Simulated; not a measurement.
# WCSe2O: the cost of one run

Program: an electronic-structure code. Level of theory: DFT PBE+D3(BJ), scalar-relativistic, plane waves, PAW. These are calculated values, not measurements.

4 further runs of the same task are left out: 4 set aside as unsound or not needed.

**1. The system as given**

The structure is hexagonal, space group P-6m2 (No. 187). The conventional cell has a = 3.286 Å, b = 3.286 Å, c = 32.000 Å, α = 90.00°, β = 90.00°, γ = 120.00°. W (site symmetry -6m2) has 6 Se at 2.54 Å as nearest neighbours. Around Se (site symmetry 3m) lie 3 W at 2.54 Å.

As a file:

```cif
data_structure
_symmetry_space_group_name_H-M 'P 1'
_symmetry_Int_Tables_number 1
_cell_length_a 3.2858
_cell_length_b 3.2858
_cell_length_c 32.0000
_cell_angle_alpha 90.000
_cell_angle_beta 90.000
_cell_angle_gamma 120.000
_cell_volume 299.19
loop_
_atom_site_label
_atom_site_type_symbol
_atom_site_fract_x
_atom_site_fract_y
_atom_site_fract_z
_atom_site_occupancy
W1 W 0.00000 0.00000 0.50000 1
Se1 Se 0.33333 0.66667 0.55264 1
Se2 Se 0.33333 0.66667 0.44736 1
```

This sheet was relaxed beforehand with the same method; its gap on the mesh is 1.67 eV.

**3. The grid**

Atoms count from 1 in the order of the input.

CO (O end down) is moved over the surface cell at a fixed height above a rigid substrate; the origin of the map has the adsorbate above Se2; the height is held at 3.10 Å.

- position of O4 along the first surface vector, from above Se2: 6 values from 0.000 to 0.833, periodic
- position of O4 along the second surface vector, from above Se2: 6 values from 0.000 to 0.833, periodic

Nothing else is relaxed. Points are written as (first, second).

The two vectors of the plane (Å): (3.286, 0.000, 0.000); (-1.643, 2.845, 0.000).

(The set-up runs are not shown.)

**4. The run at (0/6, 0/6) of the map's two axes**

File input.yaml:

```yaml
crystal:
  lattice:
    - [3.2857532504, 0.0, 0.0]
    - [-1.6428766252, 2.8455457854, 0.0]
    - [0.0, 0.0, 22.518709536]
  atoms:
    - { symbol: W, position: [0.0, 0.0, 0.2524280869] }
    - { symbol: Se, position: [0.3333333333, 0.6666666667, 0.3272261017] }
    - { symbol: Se, position: [0.3333333333, 0.6666666667, 0.1776300722] }
    - { symbol: O, position: [0.3333333333, 0.6666666667, 0.4648894076] }
    - { symbol: C, position: [0.3333333333, 0.6666666667, 0.5159580533] }
basis:
  ecutwfc: 420
kpoints:
  mp_grid: { grid: [9, 9, 1] }
hamiltonian:
  xc: pbe
  pseudopotentials: { kind: paw, paw: { folder: soft_1 } }
  dispersion: d3bj
scf:
  occupations: { method: gaussian, width: 0.05 }
output:
  forces: true
  eigenvalues: true
efield:
  axis: 3
  dipole_correction: true
  ramp_width: 0.04
```

Started as:

```sh
dft run input.yaml --threads 1 --pin off --max-ram 3072MiB --backend cpu --events-out ev --progress --plain --runs-dir out
```

Q: Estimate wall time and peak memory on 1 thread of Arm Neoverse V2, shared host.

About 10 s, with a peak of 0.42 GiB.
